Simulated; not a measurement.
# Ho4Pd: a trial structure relaxed, part 3 of 4

Where does this trial cell of Ho4Pd go when cell and atoms are let free?

DFT PBE, scalar-relativistic, plane waves, PAW; 4f electrons in the core of a trivalent norm-conserving potential. Earlier steps stand in the parts before.

**4. Spin check on a coarse mesh**

The input, input.yaml:

```yaml
crystal:
  lattice:
    - [0.0, 4.4142369177, 4.4142369177]
    - [4.4142369177, 0.0, 4.4142369177]
    - [4.4142369177, 4.4142369177, 0.0]
  atoms:
    - { symbol: Ho, position: [0.3760360512, 0.8718918463, 0.3760360512] }
    - { symbol: Ho, position: [0.3760360512, 0.3760360512, 0.3760360512] }
    - { symbol: Ho, position: [0.8718918463, 0.3760360512, 0.3760360512] }
    - { symbol: Ho, position: [0.3760360512, 0.3760360512, 0.8718918463] }
    - { symbol: Pd, position: [0.75, 0.75, 0.75], spin: 1.0 }
basis:
  ecutwfc: 690
kpoints:
  mp_grid: { grid: [4, 4, 4] }
hamiltonian:
  xc: pbe
  pseudopotentials:
    kind: paw
    paw: { Ho: "pseudopotentials/pbe/nc/lanthanide_3plus/Ho.nc.paw" }
scf:
  occupations: { method: gaussian, width: 0.1 }
  lower_state_search: "off"
output:
  forces: true
  stress: true
  eigenvalues: true
  populations: true
magnetization:
  spin_polarized: true
```

Command:

```console
$ dft run input.yaml --threads 1 --pin off --max-ram 2560MiB --backend cpu --events-out ev --progress --plain --runs-dir out
```

Log, shortened:

```text
[...]
SCF converged after 20 iterations
Magnetization: 0.0001 μB (31.0001 up, 30.9999 down)
Absolute magnetization: 0.0001 μB (∫|ρ↑−ρ↓|, with the PAW one-centre terms)
Spin contamination: 0.0000 ħ² per cell (⟨S²⟩ above its minimum at these occupations)
[...]
       -0.000000       0.252576       0.000000
       -0.000000       0.000000       0.252576
  P = ⅓ Tr σ = 0.2526 GPa (2.526 kbar)
--- Band table (eV; the first three rows and the last of 16) ---
[...]
--- Löwdin populations: 5 sites ---
  site symbol       q [e]    m [muB]
     0     Ho     11.0695     0.0000
     1     Ho     11.0695     0.0000
     2     Ho     11.0695     0.0000
     3     Ho     11.0695     0.0000
     4     Pd     17.3707     0.0000
  spilling = 0.005666 (of n_electrons = 62.000000)
```

Run time: 43 s. Hardware: 1 thread of Arm Neoverse V1, shared host; peak memory 0.56 GiB.

By site:

```tsv
atom	Löwdin electrons
Ho1	11.07
Ho2	11.07
Ho3	11.07
Ho4	11.07
Pd5	17.37
```

The Löwdin counts miss 0.35 of the 62 electrons, which the atomic orbitals do not span, so they are no charges.

The same cell is solved with trial moments on Pd. The largest site moment that stays is 0.00 μB and the cell's total 0.00 μB. The workflow keeps spin only above 0.25 μB on a site, so the next run goes without spin.

**5. Relaxation on the finer mesh**

The end of the coarse run is made exact in the group found at a tolerance of 0.06 Å and reduced to its primitive cell.

input.yaml, as its differences from that of step 4:

```diff
@@ -10,3 +10,3 @@
     - { symbol: Ho, position: [0.3760360512, 0.3760360512, 0.8718918463] }
-    - { symbol: Pd, position: [0.75, 0.75, 0.75], spin: 1.0 }
+    - { symbol: Pd, position: [0.75, 0.75, 0.75] }
 basis:
@@ -14,3 +14,3 @@
 kpoints:
-  mp_grid: { grid: [4, 4, 4] }
+  mp_grid: { grid: [8, 8, 8] }
 hamiltonian:
@@ -22,3 +22,2 @@
   occupations: { method: gaussian, width: 0.1 }
-  lower_state_search: "off"
 output:
@@ -27,4 +26,6 @@
   eigenvalues: true
-  populations: true
-magnetization:
-  spin_polarized: true
+relax:
+  adjacent_minimum: "off"
+  f_tol: 0.01
+  max_steps: 80
+  cell: { stress_tol: 0.05 }
```

Command:

```console
$ dft run input.yaml --threads 1 --pin off --max-ram 2560MiB --backend cpu --events-out ev --progress --plain --runs-dir out
```

Log:

```text
Warning: RAYON_NUM_THREADS=1 ignored (pool sized by the plan → 1); use --threads N
Ho: read from a norm-conserving record beside PAW files; such a site has no one-centre terms, and under a hybrid no exact exchange with its core (scaled_semilocal), whatever hamiltonian.pseudopotentials.frozen_core_exchange says
[... 9 set-up lines as earlier in the session ...]
Crystal: 5 atoms, lattice volume = 172.027 Å³
Basis set: ecut = 690 eV, 7119 PW (Γ), exchange–correlation on 108×108×108 points (8 copies of the dense FFT grid, shifted against one another)
Bands: 38, of which v1, the nominal top of the filled ones, is band 31 counted from 1 (30 counted from 0)
[... 1 set-up line as earlier in the session ...]
Space group: F-43m (ITA 216), of the structure as read, at distance tolerance 5.6e-5 Å
k-points: 29 of 512 (time reversal used)
[... 7 set-up lines as earlier in the session ...]
SCF iter   1: F=—  HF=-11839.399883 eV  |F-HF|=—  |Δ(HF+E_count)|=         —  Δρ=3.63e-1  dr2=6.27e2  ethr=3.10e-3  ⟨swp⟩=7.4  Hψ=4672  notcnv=0
preconditioner: auto → LDOS  [metal: Δε(μ)=0.056 eV  Ē_g=3.018 eV  σ=0.100 eV  W_gap=0.30  n_scr=26 (ndim 8)  ℏωp=13.3 eV  f_vac=0.026  D(μ)=6.51/eV (n_scr^D=58)  β→1.0]
SCF iter   2: F=—  HF=-12807.918330 eV  |F-HF|=—  |Δ(HF+E_count)|=    9.69e2  Δρ=1.29e0  dr2=6.15e3  ethr=3.10e-3  ⟨swp⟩=14.4  Hψ=18954  notcnv=0  defer=43  recentre
SCF iter   3: F=—  HF=-11796.740711 eV  |F-HF|=—  |Δ(HF+E_count)|=    1.01e3  Δρ=1.38e-1  dr2=9.06e1  ethr=3.10e-3  ⟨swp⟩=17.4  Hψ=12739  notcnv=0  defer=88
SCF iter   4: F=—  HF=-11784.699818 eV  |F-HF|=—  |Δ(HF+E_count)|=    1.20e1  Δρ=9.98e-2  dr2=4.47e1  ethr=3.10e-3  ⟨swp⟩=7.9  Hψ=2991  notcnv=0  defer=57
SCF iter   5: F=—  HF=-11776.502061 eV  |F-HF|=—  |Δ(HF+E_count)|=    8.20e0  Δρ=1.02e-1  dr2=3.61e1  ethr=3.10e-3  ⟨swp⟩=10.3  Hψ=4523  notcnv=0  defer=67
SCF iter   6: F=—  HF=-11774.294146 eV  |F-HF|=—  |Δ(HF+E_count)|=    2.21e0  Δρ=1.47e-2  dr2=8.85e-1  ethr=3.10e-3  ⟨swp⟩=8.4  Hψ=3777  notcnv=0  defer=27
SCF iter   7: F=—  HF=-11780.613629 eV  |F-HF|=—  |Δ(HF+E_count)|=    6.32e0  Δρ=2.25e-1  dr2=2.16e2  ethr=1.43e-3  ⟨swp⟩=10.1  Hψ=4183  notcnv=0  defer=63  recentre
SCF iter   8: F=—  HF=-11774.257412 eV  |F-HF|=—  |Δ(HF+E_count)|=    6.36e0  Δρ=1.14e-2  dr2=5.62e-1  ethr=1.43e-3  ⟨swp⟩=9.6  Hψ=4626  notcnv=0  defer=28
SCF iter   9: F=—  HF=-11774.231944 eV  |F-HF|=—  |Δ(HF+E_count)|=   2.55e-2  Δρ=1.22e-2  dr2=7.02e-1  ethr=9.06e-4  ⟨swp⟩=1.8  Hψ=1365  notcnv=0  defer=24
SCF iter  10: F=—  HF=-11774.193846 eV  |F-HF|=—  |Δ(HF+E_count)|=   3.81e-2  Δρ=9.22e-3  dr2=4.23e-1  ethr=9.06e-4  ⟨swp⟩=1.7  Hψ=1096  notcnv=0  defer=21
SCF iter  11: F=—  HF=-11774.151107 eV  |F-HF|=—  |Δ(HF+E_count)|=   4.27e-2  Δρ=5.00e-3  dr2=1.32e-1  ethr=6.82e-4  ⟨swp⟩=2.1  Hψ=1140  notcnv=0  defer=19
SCF iter  12: F=—  HF=-11774.140661 eV  |F-HF|=—  |Δ(HF+E_count)|=   1.04e-2  Δρ=1.17e-3  dr2=7.75e-3  ethr=2.12e-4  ⟨swp⟩=2.6  Hψ=1508  notcnv=0  defer=27
SCF iter  13: F=—  HF=-11774.141685 eV  |F-HF|=—  |Δ(HF+E_count)|=   1.02e-3  Δρ=5.43e-4  dr2=8.95e-4  ethr=1.25e-5  ⟨swp⟩=3.3  Hψ=1978  notcnv=0  defer=27
SCF iter  14: F=—  HF=-11774.142020 eV  |F-HF|=—  |Δ(HF+E_count)|=   3.35e-4  Δρ=7.73e-4  dr2=2.93e-3  ethr=1.44e-6  ⟨swp⟩=2.8  Hψ=1585  notcnv=0  defer=27  recentre
SCF iter  15: F=—  HF=-11774.141678 eV  |F-HF|=—  |Δ(HF+E_count)|=   3.41e-4  Δρ=1.69e-4  dr2=1.18e-4  ethr=1.44e-6  ⟨swp⟩=2.2  Hψ=1423  notcnv=0  defer=27
SCF iter  16: F=—  HF=-11774.141688 eV  |F-HF|=—  |Δ(HF+E_count)|=   9.65e-6  Δρ=4.79e-5  dr2=8.50e-6  ethr=1.90e-7  ⟨swp⟩=3.1  Hψ=1620  notcnv=0  defer=27
SCF iter  17: F=—  HF=-11774.141610 eV  |F-HF|=—  |Δ(HF+E_count)|=   7.85e-5  Δρ=4.78e-6  dr2=3.29e-8  ethr=1.61e-10  ⟨swp⟩=26.9  Hψ=12697  notcnv=0
SCF iter  18: F=-11774.141610 eV  HF=-11774.141610 eV  |F-HF|=7.59e-9  |Δ(HF+E_count)|=  8.91e-10  Δρ=1.57e-6  dr2=9.80e-9  ethr=5.30e-11  ⟨swp⟩=2.8  Hψ=3871  notcnv=0
SCF 1 converged in 18 iterations: F = -11774.141610 eV  dr2 = 9.80e-9
relax step   1: F+E_penalty+E_count = -11774.14160952 eV  Δ(F+E_penalty+E_count) = +0.000e0 eV  max|allowed force component| = 2.976e-2 eV/Å  Δτ_max = 0.0000 Å  P = +0.035 GPa  Ω = 172.027 Å³  (18 SCF iters, dr2 threshold 1.00e-7 eV, accepted)
Crystal: 5 atoms, lattice volume = 172.283 Å³
[... 2 set-up lines as earlier in the session ...]
iter 1 solved again at ethr=9.00e-6 eV; its pass at ethr=3.10e-3 eV (dr2=5.58e-3 eV) is discarded
SCF iter   1: F=—  HF=-11774.142515 eV  |F-HF|=—  |Δ(HF+E_count)|=         —  Δρ=9.93e-4  dr2=5.86e-3  ethr=9.00e-6  ⟨swp⟩=1.2  Hψ=4616  notcnv=0
preconditioner: auto → LDOS  [metal: Δε(μ)=0.017 eV  Ē_g=2.527 eV  σ=0.100 eV  W_gap=0.10  n_scr=26 (ndim 8)  ℏωp=13.3 eV  f_vac=0.027  D(μ)=5.87/eV (n_scr^D=58)  β→1.0]
SCF iter   2: F=—  HF=-11774.141524 eV  |F-HF|=—  |Δ(HF+E_count)|=   9.92e-4  Δρ=6.96e-4  dr2=1.38e-3  ethr=9.00e-6  ⟨swp⟩=2.0  Hψ=1412  notcnv=0
SCF iter   3: F=—  HF=-11774.141848 eV  |F-HF|=—  |Δ(HF+E_count)|=   3.24e-4  Δρ=1.19e-3  dr2=3.88e-3  ethr=2.23e-6  ⟨swp⟩=2.0  Hψ=1866  notcnv=0  recentre
SCF iter   4: F=—  HF=-11774.141412 eV  |F-HF|=—  |Δ(HF+E_count)|=   4.36e-4  Δρ=1.07e-4  dr2=2.91e-5  ethr=2.23e-6  ⟨swp⟩=2.0  Hψ=1379  notcnv=0
SCF iter   5: F=—  HF=-11774.141330 eV  |F-HF|=—  |Δ(HF+E_count)|=   8.17e-5  Δρ=1.64e-5  dr2=6.49e-7  ethr=4.69e-8  ⟨swp⟩=2.0  Hψ=1368  notcnv=0
SCF iter   6: F=—  HF=-11774.141330 eV  |F-HF|=—  |Δ(HF+E_count)|=   2.29e-8  Δρ=4.69e-6  dr2=5.79e-8  ethr=8.93e-11  ⟨swp⟩=8.3  Hψ=7007  notcnv=0
SCF iter   7: F=-11774.141330 eV  HF=-11774.141330 eV  |F-HF|=7.86e-10  |Δ(HF+E_count)|=   1.11e-8  Δρ=8.80e-7  dr2=1.33e-9  ethr=8.93e-11  ⟨swp⟩=5.0  Hψ=4494  notcnv=0
SCF 2 converged in 7 iterations: F = -11774.141330 eV  dr2 = 1.33e-9
relax step   2: F+E_penalty+E_count = -11774.14132991 eV  Δ(F+E_penalty+E_count) = +2.796e-4 eV  max|allowed force component| = 4.365e-2 eV/Å  Δτ_max = 0.0060 Å  P = -0.009 GPa  Ω = 172.283 Å³  energy of the carried Pulay correction = -9.652e-6 eV  (7 SCF iters, dr2 threshold 5.54e-8 eV, rejected (line search))
Crystal: 5 atoms, lattice volume = 172.188 Å³
iter 1 solved again at ethr=2.93e-6 eV; its pass at ethr=3.10e-3 eV (dr2=1.82e-3 eV) is discarded
SCF iter   1: F=—  HF=-11774.142322 eV  |F-HF|=—  |Δ(HF+E_count)|=         —  Δρ=5.69e-4  dr2=1.91e-3  ethr=2.93e-6  ⟨swp⟩=1.2  Hψ=4586  notcnv=0
preconditioner: auto → LDOS  [metal: Δε(μ)=0.038 eV  Ē_g=2.518 eV  σ=0.100 eV  W_gap=0.20  n_scr=26 (ndim 8)  ℏωp=13.3 eV  f_vac=0.027  D(μ)=5.87/eV (n_scr^D=58)  β→1.0]
SCF iter   2: F=—  HF=-11774.141948 eV  |F-HF|=—  |Δ(HF+E_count)|=   3.74e-4  Δρ=1.60e-4  dr2=6.32e-5  ethr=2.93e-6  ⟨swp⟩=2.0  Hψ=1409  notcnv=0
SCF iter   3: F=—  HF=-11774.141988 eV  |F-HF|=—  |Δ(HF+E_count)|=   4.07e-5  Δρ=3.09e-4  dr2=2.67e-4  ethr=1.02e-7  ⟨swp⟩=2.3  Hψ=1886  notcnv=0
SCF iter   4: F=—  HF=-11774.141956 eV  |F-HF|=—  |Δ(HF+E_count)|=   3.27e-5  Δρ=2.30e-5  dr2=1.42e-6  ethr=1.02e-7  ⟨swp⟩=2.0  Hψ=1861  notcnv=0
SCF iter   5: F=—  HF=-11774.141874 eV  |F-HF|=—  |Δ(HF+E_count)|=   8.17e-5  Δρ=6.72e-6  dr2=9.54e-8  ethr=2.29e-9  ⟨swp⟩=2.1  Hψ=1478  notcnv=0
SCF iter   6: F=—  HF=-11774.141874 eV  |F-HF|=—  |Δ(HF+E_count)|=   5.76e-9  Δρ=2.00e-6  dr2=9.65e-9  ethr=1.54e-10  ⟨swp⟩=2.2  Hψ=2020  notcnv=0
SCF iter   7: F=—  HF=-11774.141874 eV  |F-HF|=—  |Δ(HF+E_count)|=   1.37e-9  Δρ=5.77e-7  dr2=1.15e-9  ethr=1.56e-11  ⟨swp⟩=2.1  Hψ=1610  notcnv=0
SCF iter   8: F=-11774.141874 eV  HF=-11774.141874 eV  |F-HF|=5.46e-12  |Δ(HF+E_count)|=  1.46e-10  Δρ=8.63e-8  dr2=1.18e-11  ethr=1.00e-12  ⟨swp⟩=6.5  Hψ=6577  notcnv=0
SCF 3 converged in 8 iterations: F = -11774.141874 eV  dr2 = 1.18e-11
relax step   3: F+E_penalty+E_count = -11774.14187403 eV  Δ(F+E_penalty+E_count) = -2.645e-4 eV  max|allowed force component| = 3.734e-4 eV/Å  Δτ_max = 0.0025 Å  P = +0.008 GPa  Ω = 172.188 Å³  energy of the carried Pulay correction = -6.071e-6 eV  (8 SCF iters, accepted)
Initial wavefunctions: pseudopotential atomic-orbital guess (no wavefunctions were taken with the density)
iter 1 solved again at ethr=6.54e-7 eV; its pass at ethr=3.10e-3 eV (dr2=4.06e-4 eV) is discarded
SCF iter   1: F=—  HF=-11774.141958 eV  |F-HF|=—  |Δ(HF+E_count)|=         —  Δρ=3.62e-6  dr2=4.07e-8  ethr=6.54e-7  ⟨swp⟩=4.4  Hψ=8702  notcnv=0
eigensolver tolerance schedule: the retry pair's looser diagonalisation over-reported the residual by 9970.62 of it (diagonalisation noise at an unbounded share of the residual, at the tolerance the schedule requests for it); recorded, not acted on — ethr = c·dr2/N_el stays at c = 1.0e-1
preconditioner: auto → LDOS  [metal: Δε(μ)=0.032 eV  Ē_g=2.520 eV  σ=0.100 eV  W_gap=0.18  n_scr=26 (ndim 8)  ℏωp=13.3 eV  f_vac=0.027  D(μ)=5.87/eV (n_scr^D=58)  β→1.0]
SCF iter   2: F=—  HF=-11774.141878 eV  |F-HF|=—  |Δ(HF+E_count)|=   8.00e-5  Δρ=6.62e-6  dr2=1.01e-7  ethr=6.56e-11  ⟨swp⟩=4.4  Hψ=3428  notcnv=0
SCF iter   3: F=—  HF=-11774.141878 eV  |F-HF|=—  |Δ(HF+E_count)|=   1.07e-8  Δρ=3.51e-6  dr2=4.43e-8  ethr=6.56e-11  ⟨swp⟩=2.0  Hψ=1864  notcnv=0
SCF iter   4: F=—  HF=-11774.141878 eV  |F-HF|=—  |Δ(HF+E_count)|=   4.18e-9  Δρ=1.35e-6  dr2=6.15e-9  ethr=6.56e-11  ⟨swp⟩=2.0  Hψ=1217  notcnv=0
SCF iter   5: F=—  HF=-11774.141878 eV  |F-HF|=—  |Δ(HF+E_count)|=   1.01e-9  Δρ=8.07e-7  dr2=1.98e-9  ethr=9.92e-12  ⟨swp⟩=1.0  Hψ=1103  notcnv=0
SCF iter   6: F=—  HF=-11774.141878 eV  |F-HF|=—  |Δ(HF+E_count)|=  2.55e-10  Δρ=5.20e-7  dr2=8.38e-10  ethr=3.19e-12  ⟨swp⟩=1.0  Hψ=1102  notcnv=0
SCF iter   7: F=—  HF=-11774.141878 eV  |F-HF|=—  |Δ(HF+E_count)|=  1.51e-10  Δρ=1.97e-7  dr2=1.27e-10  ethr=1.35e-12  ⟨swp⟩=1.8  Hψ=1381  notcnv=0
SCF iter   8: F=—  HF=-11774.141878 eV  |F-HF|=—  |Δ(HF+E_count)|=  9.09e-12  Δρ=1.68e-7  dr2=8.52e-11  ethr=1.00e-12  ⟨swp⟩=7.8  Hψ=4478  notcnv=0
SCF iter   9: F=-11774.141878 eV  HF=-11774.141878 eV  |F-HF|=1.46e-11  |Δ(HF+E_count)|=  1.27e-11  Δρ=8.81e-8  dr2=2.20e-11  ethr=1.00e-12  ⟨swp⟩=4.9  Hψ=4943  notcnv=0
SCF 4 converged in 9 iterations: F = -11774.141878 eV  dr2 = 2.20e-11
relax step   4: F+E_penalty+E_count = -11774.14187803 eV  Δ(F+E_penalty+E_count) = -3.995e-6 eV  max|allowed force component| = 3.740e-4 eV/Å  Δτ_max = 0.0000 Å  P = +0.008 GPa  Ω = 172.188 Å³  stress off target by 8.03e-3 GPa  SCF on the basis re-selected at this cell (its energy is not comparable with the rows above)  (9 SCF iters)
basis re-selected at this cell: Δ(F+E_penalty+E_count) = -3.995e-6 eV, ΔP = +0.000 GPa vs the last step (what re-selecting the basis moved, of the pressure what is left beyond the Pulay correction that the steps carried, after the strain that the cell walked since its last selection, with what the two solves' SCF thresholds leave and, on support functions, any second-order correction that the steps lacked; it is no measure of the basis error at this ecutwfc). This SCF's stress stands 8.03e-3 GPa from its target on what of the cell is left free (relax.cell.stress_tol is 5.00e-2 GPa) and its largest allowed force component is 3.74e-4 eV/Å (relax.f_tol is 1.00e-2 eV/Å): within both
SCF converged after 9 iterations
Free energy (F): -11774.141878 eV
Harris-Foulkes:  -11774.141878 eV  (|F-HF|=1.46e-11)
Internal energy: -11774.112513 eV  (E = F + TS)
E sigma→0 (E₀):  -11774.127195 eV
Entropy (-TS):   -0.029365 eV (-5.873 meV/atom)
Fermi energy:    8.194506 eV
--- Per-component energies (eV) ---
  E_band       = -959.393374
  E_kinetic    = 1697.619207
  E_local      = -6104.861823  (includes V_loc(G=0)·N_el)
  E_nonlocal   = 275.610274
  E_hartree    = 2262.978511
  E_xc         = -1372.088555
  E_vxc        = -1023.228526  (∫ρ·V_xc dr)
  E_paw        = -3750.778902  (= ΣΔE_a)
  E_vpaw       = -330.489388  (= ΣTr[D̂ρ^β])
  E_aug_tail   = 0.000017  (compensation charges beyond the density's cutoff)
  E_ewald      = -4782.591242
  E_smearing   = -0.029365  (= −TS)
  E_closure    = 0.000000  (closes the sum)
  Σ components = -11774.141878   (vs F -11774.141878, Δ=0.00e0)
--- Forces (eV/Å), atoms counted from 1 ---
  atom   1  Ho     0.00037397    -0.00037397     0.00037397
  atom   2  Ho    -0.00037397    -0.00037397    -0.00037397
  atom   3  Ho    -0.00037397     0.00037397     0.00037397
  atom   4  Ho     0.00037397     0.00037397    -0.00037397
  atom   5  Pd    -0.00000000    -0.00000000    -0.00000000
  max |Σ_I F_I| component: 6.33e-17 eV/Å
--- Stress (GPa, compression-positive) ---
        0.008032      -0.000000      -0.000000
       -0.000000       0.008032       0.000000
       -0.000000       0.000000       0.008032
  P = ⅓ Tr σ = 0.0080 GPa (0.080 kbar)
--- Band table (eV; the first three rows and the last of 29) ---
  k-point 0: bands = ["-75.2132", "-41.1665", "-41.0189", "-41.0189", "-41.0189", "-40.9369", "-40.9369", "-40.9369", "-16.9076", "-16.3335", "-16.3335", "-16.3335", "-16.1561", "-16.1561", "-15.6234", "-15.6234", "-15.6234", "-15.3226", "-15.3226", "-15.3226", "3.5265", "5.6966", "6.2948", "6.2948", "6.2948", "6.5518", "6.5518", "7.2336", "7.2336", "7.2336", "7.8447", "7.8447", "7.8447", "8.6429", "8.6429", "11.0133", "11.2038", "11.2038"]
  k-point 1: bands = ["-75.2132", "-41.1624", "-41.0231", "-41.0189", "-41.0189", "-40.9369", "-40.9369", "-40.9368", "-16.8734", "-16.3235", "-16.3179", "-16.3179", "-16.1480", "-16.1480", "-15.6433", "-15.6433", "-15.6233", "-15.3785", "-15.3299", "-15.3299", "3.6596", "5.7898", "6.2974", "6.3056", "6.3056", "6.5508", "6.5508", "7.2202", "7.3095", "7.3095", "7.7660", "7.9388", "7.9388", "8.6960", "8.6960", "10.7778", "11.0045", "11.0045"]
  k-point 2: bands = ["-75.2132", "-41.1515", "-41.0344", "-41.0189", "-41.0189", "-40.9369", "-40.9369", "-40.9368", "-16.7864", "-16.2850", "-16.2832", "-16.2832", "-16.1153", "-16.1153", "-15.7040", "-15.7040", "-15.6233", "-15.5322", "-15.3453", "-15.3453", "4.0273", "5.9700", "6.3290", "6.3290", "6.3426", "6.5424", "6.5424", "7.1673", "7.5210", "7.5210", "7.6309", "8.1830", "8.1830", "8.8855", "8.8855", "10.1635", "10.5559", "10.5559"]
  k-point 28: bands = ["-75.2132", "-41.1018", "-41.0850", "-41.0191", "-41.0189", "-40.9368", "-40.9367", "-40.9367", "-16.3899", "-16.3332", "-16.1767", "-16.1607", "-15.9861", "-15.9689", "-15.9260", "-15.9182", "-15.7340", "-15.7296", "-15.4536", "-15.4521", "5.8581", "5.9182", "6.2071", "6.3896", "6.4864", "6.4901", "6.8552", "6.8963", "7.4556", "8.3043", "8.5237", "8.5269", "8.5392", "8.6970", "8.8832", "9.5548", "9.7584", "9.7768"]
--- Relaxed structure (3 steps of the walk, 2 accepted, 1 SCFs on fresh bases) ---
  F+E_penalty+E_count = -11774.14187803 eV   max|allowed force component| = 3.740e-4 eV/Å   (the final SCF, on the basis selected at the relaxed cell)
  cell:  # Å, volume = 172.1882 Å³
    - [3.566760423026913e-34, 4.415614051031161, 4.415614051031161]
    - [4.415614051031161, 7.6430580493433856e-34, 4.415614051031161]
    - [4.415614051031161, 4.415614051031161, 8.152595252632945e-34]
  atoms:
    - { symbol: Ho, position: [0.37619629203235977, 0.8714111239029207, 0.3761962920323597] }
    - { symbol: Ho, position: [0.37619629203235977, 0.37619629203235977, 0.37619629203235977] }
    - { symbol: Ho, position: [0.8714111239029207, 0.37619629203235977, 0.3761962920323597] }
    - { symbol: Ho, position: [0.37619629203235977, 0.37619629203235977, 0.8714111239029207] }
    - { symbol: Pd, position: [0.75, 0.75, 0.75] }
```

Run time: 4 min. Hardware: 1 thread of Arm Neoverse V1, shared host; peak memory 0.63 GiB.

The steps of the relaxation:

| step | E - E(step 1) (eV/cell) | largest force component (eV/Å) | pressure (GPa) | volume (Å³) |
| --- | --- | --- | --- | --- |
| 1 | 0.0000 | 0.0298 | 0.03 | 172.03 |
| 2 | 0.0003 | 0.0436 | -0.01 | 172.28 |
| 3 | -0.0003 | 0.0004 | 0.01 | 172.19 |
| 4 | -0.0003 | 0.0004 | 0.01 | 172.19 |

Step 1 is the start. Step 4 repeats the geometry before it on a plane-wave basis chosen anew for that cell, so its energy need not be comparable with the rows above. Step 2 was tried and not accepted.

Lengths and angles in the start's conventional setting:

|  | before | after | change |
| --- | --- | --- | --- |
| a (Å) | 8.828 | 8.831 | 0.0 % |
| b (Å) | 8.828 | 8.831 | 0.0 % |
| c (Å) | 8.828 | 8.831 | 0.0 % |
| volume (Å³/atom) | 34.41 | 34.44 | +0.1 % |
| shortest distance (Å) | 3.095 | 3.092 | -0.1 % |
| space group (0.01 Å) | F-43m | F-43m | same |

The run keeps the 24 symmetry operations of the start, so it could not have lowered the symmetry.

**6. Changing settings: mixing.algorithm broyden, mixing.beta 0.5, ecutwfc left out**

The input, input.yaml:

```yaml
crystal:
  lattice:
    - [0.0, 4.415614051, 4.415614051]
    - [4.415614051, 0.0, 4.415614051]
    - [4.415614051, 4.415614051, 0.0]
  atoms:
    - { symbol: Ho, position: [0.376196292, 0.8714111239, 0.376196292] }
    - { symbol: Ho, position: [0.376196292, 0.376196292, 0.376196292] }
    - { symbol: Ho, position: [0.8714111239, 0.376196292, 0.376196292] }
    - { symbol: Ho, position: [0.376196292, 0.376196292, 0.8714111239] }
    - { symbol: Pd, position: [0.75, 0.75, 0.75] }
kpoints:
  mp_grid: { grid: [8, 8, 8] }
hamiltonian:
  xc: pbe
  pseudopotentials:
    kind: paw
    paw: { Ho: "pseudopotentials/pbe/nc/lanthanide_3plus/Ho.nc.paw" }
scf:
  occupations: { method: gaussian, width: 0.1 }
  mixing: { algorithm: broyden, beta: 0.5 }
output:
  forces: true
  eigenvalues: true
  stress: true
```

Command:

```console
$ dft run input.yaml --threads 1 --pin off --max-ram 2560MiB --backend cpu --events-out ev --progress --plain --runs-dir out
```

Log, shortened:

```text
Warning: RAYON_NUM_THREADS=1 ignored (pool sized by the plan → 1); use --threads N
Ho: read from a norm-conserving record beside PAW files; such a site has no one-centre terms, and under a hybrid no exact exchange with its core (scaled_semilocal), whatever hamiltonian.pseudopotentials.frozen_core_exchange says
[...]
[... 2 set-up lines as earlier in the session ...]
[...]
  atom   2  Ho    -0.00037289    -0.00037289    -0.00037289
  atom   3  Ho    -0.00037289     0.00037289     0.00037289
  atom   4  Ho     0.00037289     0.00037289    -0.00037289
  atom   5  Pd    -0.00000000    -0.00000000    -0.00000000
[...]
--- Stress (GPa, compression-positive) ---
        0.007924       0.000000      -0.000000
       -0.000000       0.007924       0.000000
       -0.000000       0.000000       0.007924
  P = ⅓ Tr σ = 0.0079 GPa (0.079 kbar)
--- Band table (eV; the first three rows and the last of 29) ---
[...]
```

It took 95 s on 1 thread of Arm Neoverse V1, shared host; peak memory 0.58 GiB.

```tsv
run	ending	energy change	pressure (GPa)	gap (eV)	force (eV/Å)	cycles	time
step 5	converged	0	0.0	0.00	0.00	-	4 min
variant	converged	0.0 meV/atom	0.0	0.00	0.00	25	95 s
```

Changing the mixing and cutoff leaves the energy as it was (0.0 meV/atom).

(Part 3 of 4 ends here.)
